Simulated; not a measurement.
## C2H5BSeSi, SMILES C#CB[SiH2][SeH]: energies of removing a hydrogen, step by step

Computed with an electronic-structure code, Python API.

Run as a notebook:

```python
import dft as az
```

```python
def energy_of(molecule, charge=0, unpaired=0):
    calc = molecule.calculation().basis(gaussian='def2-SVPD').functional('cam_b3lyp')
    if charge:
        calc = calc.charge(charge)
    if unpaired:
        calc = calc.spin('collinear', total=unpaired)
    return calc.run().report['free_energy_ev']
```

```python
def without(molecule, index):
    rest = az.Crystal.molecule()
    for i, site in enumerate(molecule.cartesian_sites):
        if i != index:
            rest = rest.atom(site.symbol, site.position_ang)
    return rest
```

```python
mol = (
    az.Crystal.molecule()
    .atom('C', [1.7515, 1.6738, 0.7792])
    .atom('C', [1.2292, 0.6122, 0.6517])
    .atom('B', [0.6, -0.7866, 0.4903])
    .atom('Si', [-1.1006, -0.9897, -0.1694])
    .atom('Se', [-1.317, -0.1037, -2.2721])
    .atom('H', [2.1154, 2.7039, 0.8668])
    .atom('H', [1.3003, -1.7364, 0.7919])
    .atom('H', [-1.4723, -2.4135, -0.2308])
    .atom('H', [-2.108, -0.2926, 0.7743])
    .atom('H', [-0.9156, 1.2814, -1.6791])
)
```

```python
whole = energy_of(mol, 0)
hydrogen = energy_of(az.Crystal.molecule().atom('H', (0, 0, 0)), 0, 1)
print(f'E(molecule) = {whole:.5f} eV, E(H) = {hydrogen:.5f} eV')
for index in [5, 6, 8]:
    radical = energy_of(without(mol, index), 0, 1)
    print(f'H{index}: homolysis {96.485332 * (radical + hydrogen - whole):.1f} kJ/mol')
    anion = energy_of(without(mol, index), -1)
    print(f'H{index}: loss of a proton {96.485332 * (anion - whole):.1f} kJ/mol')
```

    E(molecule) = -76045.99936 eV, E(H) = -13.54842 eV
    H5: homolysis 583.1 kJ/mol
    H5: loss of a proton 1534.2 kJ/mol
    H6: homolysis 428.7 kJ/mol
    H6: loss of a proton 1624.2 kJ/mol
    H8: homolysis 350.1 kJ/mol
    H8: loss of a proton 1486.5 kJ/mol

Total energies depend on the basis set; only differences at equal settings carry meaning. The geometry is a force-field or estimated start, not a minimum of this method, and the basis set is short of its limit. All parts are taken at fixed geometry, without zero-point energy. The spin-orbit lowering of heavy atoms is left out. Hardware and time: 2.9 min on 1 thread of Arm Neoverse V1, on a shared host, peak memory 1.1 GiB.
